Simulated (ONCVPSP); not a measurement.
**An ONCV potential for titanium, from input to tests**

Do these settings give a usable potential? It is generated, then checked for transferability, scattering, ghosts and hardness.

Program: ONCVPSP 4.0.1.1 (patched build). Reference atom: LDA (Perdew-Wang 92), scalar-relativistic, spherical and spin-unpolarised. All values are calculated.

## (1) Settings

Typed settings, in words:

```json
{"element": "titanium (Ti, Z = 22)", "type": "optimised norm-conserving Vanderbilt (ONCV)", "frozen core": "[Ne]", "valence charge": "12", "reference configuration": "3s2 3p6 3d2 4s2", "partial waves": "3s+4s: rc 1.60 bohr, ncon 4, nbas 7, qcut 8.5 1/bohr, 2 projectors; 3p: rc 1.60 bohr, ncon 4, nbas 7, qcut 9.1 1/bohr, 2 projectors, debl 1.5 Ha; 3d: rc 1.40 bohr, ncon 5, nbas 9, qcut 8.9 1/bohr, 1 projector", "local potential": "polynomial inside 1.15 bohr (lpopt 5, dvloc0 4 Ha)", "core correction": "not asked for"}
```

The nodes and maxima of the atom's own shells, from an earlier all-electron run, set the scale for the radii.

All-electron outer shells of the reference configuration (LDA (PZ), scalar-relativistic, ld1.x):

```tsv
shell	level (eV)	outermost node (bohr)	outermost maximum (bohr)
2p	-443.98	–	0.22
3s	-62.26	0.40	0.87
3p	-38.78	0.37	0.90
4s	-4.60	1.25	2.88
3d	-4.46	–	0.97
4p	-1.54	1.39	3.80
```

## (2) Generating the potential

Input file Ti.dat:

```
# ATOM AND REFERENCE CONFIGURATION
# atsym  z   nc   nv     iexc    psfile
  Ti 22.00    3    4  -001012      upf
#
#   n    l    f
    1    0    2.00
    2    0    2.00
    2    1    6.00
    3    0    2.00
    3    1    6.00
    3    2    2.00
    4    0    2.00
#
# PSEUDOPOTENTIAL AND OPTIMIZATION
# lmax
    2
#
#   l,   rc,      ep,       ncon, nbas, qcut
    0    1.60    0.00    4    7    8.50
    1    1.60    0.00    4    7    9.10
    2    1.40    0.00    5    9    8.90
#
# LOCAL POTENTIAL
# lloc, lpopt,  rc(5),   dvloc0
    4    5    1.15    4.00
#
# VANDERBILT-KLEINMAN-BYLANDER PROJECTORs
# l, nproj, debl
    0    2    1.30
    1    2    1.50
    2    1    2.00
#
# MODEL CORE CHARGE
# icmod, fcfact, rcfact
    0    0.00    0.00
#
# LOG DERIVATIVE ANALYSIS
# epsh1, epsh2, depsh
   -4.00    5.00    0.02
#
# OUTPUT GRID
# rlmax, drl
    6.00    0.01
#
# TEST CONFIGURATIONS
# ncnf
    4
# nvcnf
#   n    l    f
    4
    3    0    2.00
    3    1    6.00
    3    2    2.00
    4    0    1.00
#
    4
    3    0    2.00
    3    1    6.00
    3    2    2.00
    4    0    0.00
#
    4
    3    0    2.00
    3    1    6.00
    3    2    1.00
    4    0    0.00
#
    4
    3    0    2.00
    3    1    6.00
    3    2    3.00
    4    0    1.00
#
```

The run is started by

```sh
oncvpsp.x < Ti.dat > Ti.out
```

What the program wrote to Ti.out (without the consistency checks and plot data):

```text
ONCVPSP  (Optimized Norm-Conservinng Vanderbilt PSeudopotential)
scalar-relativistic version 4.0.1.1, modified

#   n    l    f        energy (Ha)
    1    0    2.00    -1.7845688E+02
    2    0    2.00    -1.9677955E+01
    2    1    6.00    -1.6315622E+01
    3    0    2.00    -2.2882850E+00
    3    1    6.00    -1.4255109E+00
    3    2    2.00    -1.6405499E-01
    4    0    2.00    -1.6882006E-01

Reference configufation results
  iterations    25
  all-electron total energy (Ha)   -8.51724606D+02

Begin loop to  construct optimized pseudo wave functions
and semi-local pseudopoentials for all angular momenta

Calculating optimized projector #   1

 for l=   0

    Fraction of norm inside rc  0.925829
    Optimizing pswf for qcut=   8.50 a_B^-1,  ecut=  36.15 Ha
    Residual kinetic energy error=  2.12D-07 Ha

    Energy error per electron        Cutoff
         Ha          eV             Ha
         0.01000     0.27211       15.59
         0.00100     0.02721       22.05
         0.00010     0.00272       26.70
         0.00001     0.00027       30.41

Calculating optimized projector #   2

 for l=   0

    Fraction of norm inside rc  0.042162
    Optimizing pswf for qcut=   8.50 a_B^-1,  ecut=  36.15 Ha
    Residual kinetic energy error=  1.77D-07 Ha

    Energy error per electron        Cutoff
         Ha          eV             Ha
         0.01000     0.27211        5.28
         0.00100     0.02721       18.47
         0.00010     0.00272       24.87
         0.00001     0.00027       29.62

   Wellstate for l =  1  n =  4
     eigenvalue =   0.0745
     asymptotic potential =   0.5745
     half-point radius =  5.0230

Calculating optimized projector #   1

 for l=   1

    Fraction of norm inside rc  0.875188
    Optimizing pswf for qcut=   9.11 a_B^-1,  ecut=  41.45 Ha
    Residual kinetic energy error=  2.76D-08 Ha

    Energy error per electron        Cutoff
         Ha          eV             Ha
         0.01000     0.27211       16.04
         0.00100     0.02721       21.68
         0.00010     0.00272       26.53
         0.00001     0.00027       31.01

Calculating optimized projector #   2

 for l=   1

    Fraction of norm inside rc  0.053785
    Optimizing pswf for qcut=   9.11 a_B^-1,  ecut=  41.45 Ha
    Residual kinetic energy error=  8.80D-09 Ha

    Energy error per electron        Cutoff
         Ha          eV             Ha
         0.01000     0.27211       11.71
         0.00100     0.02721       17.32
         0.00010     0.00272       22.46
         0.00001     0.00027       26.77

Calculating optimized projector #   1

 for l=   2

    Fraction of norm inside rc  0.513195
    Optimizing pswf for qcut=   8.89 a_B^-1,  ecut=  39.55 Ha
    Residual kinetic energy error=  9.91D-04 Ha

    Energy error per electron        Cutoff
         Ha          eV             Ha
         0.01000     0.27211       31.78
         0.00100     0.02721       39.78
         0.00010     0.00272      130.87
         0.00001     0.00027      154.46

Construct Vanderbilt / Kleinmman-Bylander projectors

B matrix Hermiticity error, ll=   0
   1   2    1.3843E-04

  Orthonormal projector coefficients  1.0058E+01  1.2591E+00

B matrix Hermiticity error, ll=   1
   1   2    1.0214E-04

  Orthonormal projector coefficients -1.0430E+00  5.0690E-01

Pseudoatom total energy  -58.140074

Diagnostic tests using Vanderbilt-Kleinman-Bylander pseudopotentials
  1 or more projectors used as specified by nproj input data

   l    rcore       rmatch      e in        delta e   norm test  slope test

   0   1.6009558   1.6495643  -2.2882850   0.0000096   1.0000218   1.0000206
   0   1.6009558   1.6495643  -0.1688201   0.0000039   1.0000528   1.0000347

   1   1.6009558   1.6495643  -1.4255109  -0.0000005   1.0000985   1.0001087
   1   1.6009558   1.6495643   0.0744891   0.0000117   1.0001929   1.0001929

   2   1.4035367   1.4461511  -0.1640550   0.0000026   1.0000035   1.0000020

 Testing for bound ghosts
   n   l    E NL Schr. Eq   E Basis Diag.   E Cutoff

   1   0       -2.288275       -2.288266     74.04
   2   0       -0.168816       -0.072357     74.04

   2   1       -1.425511       -1.425476     87.12

   3   2       -0.164052       -0.147384    174.56

 Testing for highly-localized positive-energy ghosts
       l    <radius>/rc     E Basis Diag.   E Cutoff

       0        0.791195       17.106427     74.04  WARNING - GHOST(+)

Test configuration 0

   n   l     f        eae           eps        diff
   1   0  2.0000 -178.45687637
   2   0  2.0000  -19.67795495
   2   1  6.0000  -16.31562159
   3   0  2.0000   -2.28828505   -2.28827549    9.56D-06
   3   1  6.0000   -1.42551092   -1.42551137   -4.55D-07
   3   2  2.0000   -0.16405499   -0.16405237    2.62D-06
   4   0  2.0000   -0.16882006   -0.16881619    3.87D-06

    Total energies and differences
      AE_ref= -8.51724606D+02  AE_tst= -8.51724606D+02  dif=  0.00D+00
      PS_ref= -5.81400742D+01  PS_tst= -5.81400742D+01  dif= -7.82D-14
      PSP excitation error=  7.82D-14

Test configuration 1

   n   l     f        eae           eps        diff
   1   0  2.0000 -178.73136222
   2   0  2.0000  -19.94720071
   2   1  6.0000  -16.58532779
   3   0  2.0000   -2.55900775   -2.55916834   -1.61D-04
   3   1  6.0000   -1.69622116   -1.69633006   -1.09D-04
   3   2  2.0000   -0.42781689   -0.42796397   -1.47D-04
   4   0  1.0000   -0.38931355   -0.38929683    1.67D-05

    Total energies and differences
      AE_ref= -8.51724606D+02  AE_tst= -8.51447921D+02  dif=  2.77D-01
      PS_ref= -5.81400742D+01  PS_tst= -5.78633793D+01  dif=  2.77D-01
      PSP excitation error= -9.59D-06

Test configuration 2

   n   l     f        eae           eps        diff
   1   0  2.0000 -179.05615175
   2   0  2.0000  -20.26433794
   2   1  6.0000  -16.90312419
   3   0  2.0000   -2.87616906   -2.87671768   -5.49D-04
   3   1  6.0000   -2.01267984   -2.01304295   -3.63D-04
   3   2  2.0000   -0.73231406   -0.73274472   -4.31D-04

    Total energies and differences
      AE_ref= -8.51724606D+02  AE_tst= -8.50941027D+02  dif=  7.84D-01
      PS_ref= -5.81400742D+01  PS_tst= -5.73564746D+01  dif=  7.84D-01
      PSP excitation error= -2.02D-05

Test configuration 3

   n   l     f        eae           eps        diff
   1   0  2.0000 -179.69203829
   2   0  2.0000  -20.93074979
   2   1  6.0000  -17.56673171
   3   0  2.0000   -3.48197900   -3.48283626   -8.57D-04
   3   1  6.0000   -2.60642134   -2.60624032    1.81D-04
   3   2  1.0000   -1.28396954   -1.28184737    2.12D-03

    Total energies and differences
      AE_ref= -8.51724606D+02  AE_tst= -8.49941690D+02  dif=  1.78D+00
      PS_ref= -5.81400742D+01  PS_tst= -5.63576047D+01  dif=  1.78D+00
      PSP excitation error=  4.47D-04

Test configuration 4

   n   l     f        eae           eps        diff
   1   0  2.0000 -178.33812221
   2   0  2.0000  -19.53799626
   2   1  6.0000  -16.17773479
   3   0  2.0000   -2.16595109   -2.16537214    5.79D-04
   3   1  6.0000   -1.30854463   -1.30803093    5.14D-04
   3   2  3.0000   -0.07669659   -0.07672209   -2.55D-05
   4   0  1.0000   -0.14238092   -0.14222729    1.54D-04

    Total energies and differences
      AE_ref= -8.51724606D+02  AE_tst= -8.51685892D+02  dif=  3.87D-02
      PS_ref= -5.81400742D+01  PS_tst= -5.81014609D+01  dif=  3.86D-02
      PSP excitation error=  1.02D-04
```

It took 4 s on 1 thread of Neoverse-N1, shared host.

Partial waves on a coarse radial grid (AE all-electron, PS pseudo):

```tsv
r (bohr)	3p AE	3p PS	3s AE	3s PS
0.080	-0.3189	0.0235	0.0915	0.1116
0.160	-0.5273	0.0913	-0.4538	0.2257
0.240	-0.4420	0.1959	-0.5746	0.3437
0.320	-0.1869	0.3266	-0.3588	0.4651
0.400	0.1196	0.4701	-0.0049	0.5873
0.480	0.4078	0.6132	0.3560	0.7057
0.560	0.6450	0.7440	0.6584	0.8142
0.640	0.8210	0.8533	0.8795	0.9064
0.720	0.9382	0.9351	1.0203	0.9767
0.800	1.0043	0.9872	1.0918	1.0212
0.880	1.0292	1.0102	1.1086	1.0381
0.960	1.0228	1.0072	1.0855	1.0284
1.040	0.9935	0.9828	1.0350	0.9952
1.120	0.9485	0.9422	0.9673	0.9431
1.200	0.8935	0.8902	0.8900	0.8774
1.280	0.8328	0.8313	0.8090	0.8035
1.360	0.7696	0.7690	0.7281	0.7262
1.440	0.7062	0.7060	0.6500	0.6496
1.520	0.6443	0.6442	0.5764	0.5764
1.600	0.5850	0.5849	0.5084	0.5083
1.680	0.5289	0.5289	0.4462	0.4461
1.760	0.4766	0.4766	0.3900	0.3900
1.840	0.4283	0.4282	0.3398	0.3398
1.920	0.3838	0.3838	0.2952	0.2952
2.000	0.3433	0.3432	0.2558	0.2558
2.080	0.3064	0.3064	0.2211	0.2211
```

## (3) The configuration tests of the same run

Energies count from the reference configuration 3s2 3p6 3d2 4s2; the error is all-electron less pseudo.

```tsv
valence configuration	charge	ΔE all-electron (eV)	error AE − PS (meV)
3s2 3p6 3d2 4s1	+1	7.529	-0.3
3s2 3p6 3d2 4s0	+2	21.322	-0.5
3s2 3p6 3d1 4s0	+3	48.516	+12
3s2 3p6 3d3 4s1	0	1.053	+2.8
```

## (4) Logarithmic derivatives

Taken from the files of the generation run. The phase is arctan(r·R′/R) of the radial function R, unwrapped, with energies in Ha. A pole is an energy at which the radial function vanishes at the test radius. The pseudo phase is shifted by a multiple of π to meet the all-electron one at the reference energy. Levels narrower than the energy grid can be missing from the poles. The last column is the largest difference on the grid between −0.5 and +0.5 Ha.

```tsv
channel	radius (bohr)	reference (Ha)	poles AE	poles PS	window around the reference with phases within 0.05 rad (Ha)	largest difference near zero (rad)
s	1.62	-0.17	-1.78	-1.78	the whole range	0.000
p	1.62	-1.43	-0.79	-0.79	the whole range	0.000
d	1.42	-0.16	1.16	1.22	below 2.4	0.003
```

Phases (rad) along the scan:

```tsv
E (Ha)	d AE	d PS	p AE	p PS
-3.98	1.218	1.221	1.204	1.204
-3.50	1.181	1.184	1.139	1.139
-3.02	1.132	1.135	1.025	1.025
-2.54	1.060	1.064	0.769	0.769
-2.06	0.947	0.953	-0.031	-0.031
-1.58	0.745	0.754	-1.088	-1.088
-1.10	0.330	0.341	-1.455	-1.455
-0.62	-0.410	-0.405	-1.617	-1.617
-0.14	-1.017	-1.017	-1.726	-1.726
0.34	-1.320	-1.317	-1.828	-1.828
0.82	-1.487	-1.480	-1.952	-1.952
1.30	-1.601	-1.587	-2.144	-2.144
1.78	-1.696	-1.672	-2.510	-2.511
2.26	-1.794	-1.751	-3.200	-3.202
2.74	-1.916	-1.836	-3.861	-3.863
3.22	-2.098	-1.942	-4.198	-4.200
3.70	-2.432	-2.093	-4.369	-4.370
4.18	-3.058	-2.338	-4.469	-4.471
4.66	-3.736	-2.759	-4.535	-4.537
```

## (5) Convergence and ghost test

Read off the output, the cutoffs (Ha) at which the residual kinetic energy of the hardest occupied pseudo-wave falls to 1 and 0.1 mHa per electron: 40 Ha and 131 Ha.

The program's own ghost test: no bound ghost flagged; GHOST(+) flagged for s at 465.5 eV.

Cutoff (Ha) at which the first wave of each channel reaches a given error (Ha per electron):

```tsv
error	s	p	d
1.0e-02	15.6	16.0	31.8
3.2e-03	19.0	18.8	35.5
1.0e-03	22.1	21.7	39.8
3.2e-04	24.6	24.1	78.8
1.0e-04	26.7	26.5	130.9
3.2e-05	28.7	28.8	144.8
1.0e-05	30.4	31.0	154.5
```

## (6) Outcome

| quantity | value |
| --- | --- |
| cutoffs for 1 and 0.1 mHa per electron, occupied waves | 40 Ha and 131 Ha |
| bound ghosts | none found |
| GHOST(+) flags | s at 465 eV |
| largest test error (AE − PS) | +12 meV, for 3s2 3p6 3d1 4s0 |
| largest phase difference near zero energy, channels read | 0.003 rad |

In words: By total energies transferability is good: the largest error is 12 meV on 48.5 eV, for 3s2 3p6 3d1 4s0. By its cutoff, 40 Ha for the looser tolerance, it is hard. The tighter tolerance needs 131 Ha, and converged work needs a cutoff nearer that. At the looser tolerance the 3d wave is the slowest; 3s needs 22 Ha. No bound ghost shows below the valence levels. Near zero energy the phases of the channels with partial waves agree within 0.003 rad. The program also flags highly localised states, GHOST(+) (s). All of this concerns the isolated atom, not yet a solid.
